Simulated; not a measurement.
# BH2OF (SMILES OBF) at B2PLYP/STO-3G

What is the electronic atomisation energy of BH2OF at B2PLYP/STO-3G? 

The calculation is run with an electronic-structure code.

70 further runs of the same task are left out: 1 that didn't finish, 69 set aside as unsound or not needed.

## Step 1: The structure to begin with

BH2OF has 5 atoms, charge 0, and is taken as a singlet. SMILES: `OBF`. The shape is that of a PBE0-D4/def2-TZVP optimisation. This is one conformer, not always the lowest.

Bond lengths: O1–B2 1.344 Å, B2–F3 1.332 Å, O1–H4 0.963 Å, B2–H5 1.192 Å. Angles: O1–B2–F3 120.3°, O1–B2–H5 120.1°, F3–B2–H5 119.6°, B2–O1–H4 113.4°.

## Step 2: A single-point energy at B2PLYP/STO-3G

Input file molecule.yaml:

```yaml
crystal:
  periodic: [false, false, false]
  atoms:
    - {symbol: O, position_ang: [-0.965400, 0.157400, 0.156900]}
    - {symbol: B, position_ang: [0.365000, -0.030200, 0.201100]}
    - {symbol: F, position_ang: [1.039200, -0.323700, -0.909500]}
    - {symbol: H, position_ang: [-1.337200, 0.057400, -0.725800]}
    - {symbol: H, position_ang: [0.948300, 0.065400, 1.236000]}
basis:
  gaussian: {orbitals: STO-3G}
hamiltonian: {xc: {name: B2PLYP}}
correlation: {frozen_orbitals: {B: 1, F: 1, H: 0, O: 1}}
accuracy: high
```

The run is started by

```
$ dft run molecule.yaml --threads 1 --pin off --max-ram 2610MiB --events-out events.jsonl --progress --plain --runs-dir runs
```

What it wrote:

```text
Warning: RAYON_NUM_THREADS=1 ignored (pool sized by the plan → 1); use --threads N
Functional definition: B2PLYP
  name "B2PLYP"
  parameter a = 0.53
  parameter c = 0.27
  exchange = (1 - a)*b88_x + a*exact_x
  correlation = (1 - c)*lyp_c + c*(mp2_os + mp2_ss)
297 factors; integrals over basis functions are off by at most 3.2e-8 eV
mean field evaluation 1: about -5389.3916 eV, gradient 2.0e1 eV
mean field evaluation 2: about -5389.4059 eV, gradient 2.0e1 eV
mean field evaluation 4: about -5390.7994 eV, gradient 9.9e-1 eV
mean field evaluation 8: about -5390.8018 eV, gradient 4.7e-3 eV
mean field evaluation 16: about -5390.8018 eV, gradient 4.6e-8 eV
mean field -5390.80178157 eV, -198.1083114561 hartree, gradient 4.5e-8 eV, S^2 0.000000; 0 other end points of the search recorded, 0 dependent functions left out
3 core orbitals not correlated: weight in the atoms' cores, before any rotation towards them, 1.000 or more for the frozen orbitals, at most 0.000 for the correlated occupied ones
reference -5390.80179617 eV, -198.1083119926 hartree; 9, 9 occupied and 5, 5 virtual orbitals, 297 factors
second order -3.84103372 eV of doubles, -0.00000000 eV of singles
Total energy: -5391.83887527 eV, -198.1464239467 hartree
```

Wall time 1.2 s (1 thread of Arm Neoverse V1, shared host); peak memory 0.095 GiB.

## Step 3: The B atom, same level

Input file in.yaml:

```yaml
crystal:
  periodic: [false, false, false]
  atoms:
    - symbol: B
      position_ang: [0.000000, 0.000000, 0.000000]
basis:
  gaussian:
    orbitals: STO-3G
magnetization:
  spin_polarized: true
  initial_magnetization: 1
accuracy: high
correlation:
  frozen_orbitals: {B: 1}
hamiltonian:
  xc: {name: B2PLYP}
```

Run the same way, it converges to -24.24577 Eh (log not shown).

## Step 4: The F atom, same level

Input file molecule.yaml:

```yaml
crystal:
  periodic: [false, false, false]
  atoms:
    - {symbol: F, position_ang: [0.000000, 0.000000, 0.000000]}
basis:
  gaussian:
    orbitals: STO-3G
accuracy: high
hamiltonian:
  xc: {name: B2PLYP}
correlation:
  frozen_orbitals: {F: 1}
magnetization:
  spin_polarized: true
  initial_magnetization: 1
```

Run the same way, it converges to -98.18742 Eh (log not shown).

## Step 5: The H atom

Input file run.yaml:

```yaml
basis:
  gaussian:
    orbitals: STO-3G
crystal:
  periodic: [false, false, false]
  atoms:
    - {symbol: H, position_ang: [0.000000, 0.000000, 0.000000]}
magnetization:
  spin_polarized: true
  initial_magnetization: 1
hamiltonian:
  xc: {name: B2PLYP}
correlation:
  frozen_orbitals: {H: 0}
accuracy: high
```

Run the same way, it converges to -0.46478 Eh (log not shown).

## Step 6: The O atom at the same level

Input file in.yaml:

```yaml
crystal:
  periodic: [false, false, false]
  atoms:
    - {symbol: O, position_ang: [0.000000, 0.000000, 0.000000]}
basis:
  gaussian:
    orbitals: STO-3G
magnetization:
  spin_polarized: true
  initial_magnetization: 2
hamiltonian:
  xc: {name: B2PLYP}
correlation:
  frozen_orbitals: {O: 1}
accuracy: high
```

The run is started by

```
$ dft run in.yaml --threads 1 --pin off --max-ram 2610MiB --events-out events.jsonl --progress --plain --runs-dir runs
```

What it wrote:

```text
Warning: RAYON_NUM_THREADS=1 ignored (pool sized by the plan → 1); use --threads N
Functional definition: B2PLYP
  name "B2PLYP"
  parameter a = 0.53
  parameter c = 0.27
  exchange = (1 - a)*b88_x + a*exact_x
  correlation = (1 - c)*lyp_c + c*(mp2_os + mp2_ss)
15 factors; integrals over basis functions are off by at most 1.1e-9 eV
mean field evaluation 1: about -2012.7424 eV, gradient 6.0e-12 eV
mean field evaluation 2: about -2012.7429 eV, gradient 5.9e-12 eV
mean field -2012.74293129 eV, -73.9669384388 hartree, gradient 0.0e0 eV, S^2 2.000000; 0 other end points of the search recorded, 0 dependent functions left out
1 core orbitals not correlated: weight in the atoms' cores, before any rotation towards them, 1.000 or more for the frozen orbitals, at most 0.000 for the correlated occupied ones
reference -2012.74293782 eV, -73.9669386789 hartree; 4, 2 occupied and 0, 2 virtual orbitals, 15 factors
second order 0.00000000 eV of doubles, 0.00000000 eV of singles
Total energy: -2012.74293782 eV, -73.9669386789 hartree
```

Wall time 0.18 s (1 thread of Arm Neoverse V1, shared host).

## Step 7: What came out

At B2PLYP/STO-3G, 3 core orbitals frozen:

| quantity | value |
| --- | --- |
| molecule: total energy | -198.14642 Eh |
| B atom: total energy | -24.24577 Eh |
| B atom: ⟨S²⟩ | 0.750 |
| F atom: total energy | -98.18742 Eh |
| F atom: ⟨S²⟩ | 0.750 |
| H atom: total energy | -0.46478 Eh |
| H atom: ⟨S²⟩ | 0.750 |
| O atom: total energy | -73.96694 Eh |
| O atom: ⟨S²⟩ | 2.000 |
| electronic atomisation energy | 22.225 eV |

What this shows: Taking the molecule apart into free atoms costs 22.22 eV (513 kcal/mol), before zero-point energy and without spin-orbit coupling. In a minimal basis such a difference can be off by several eV, whatever the method.
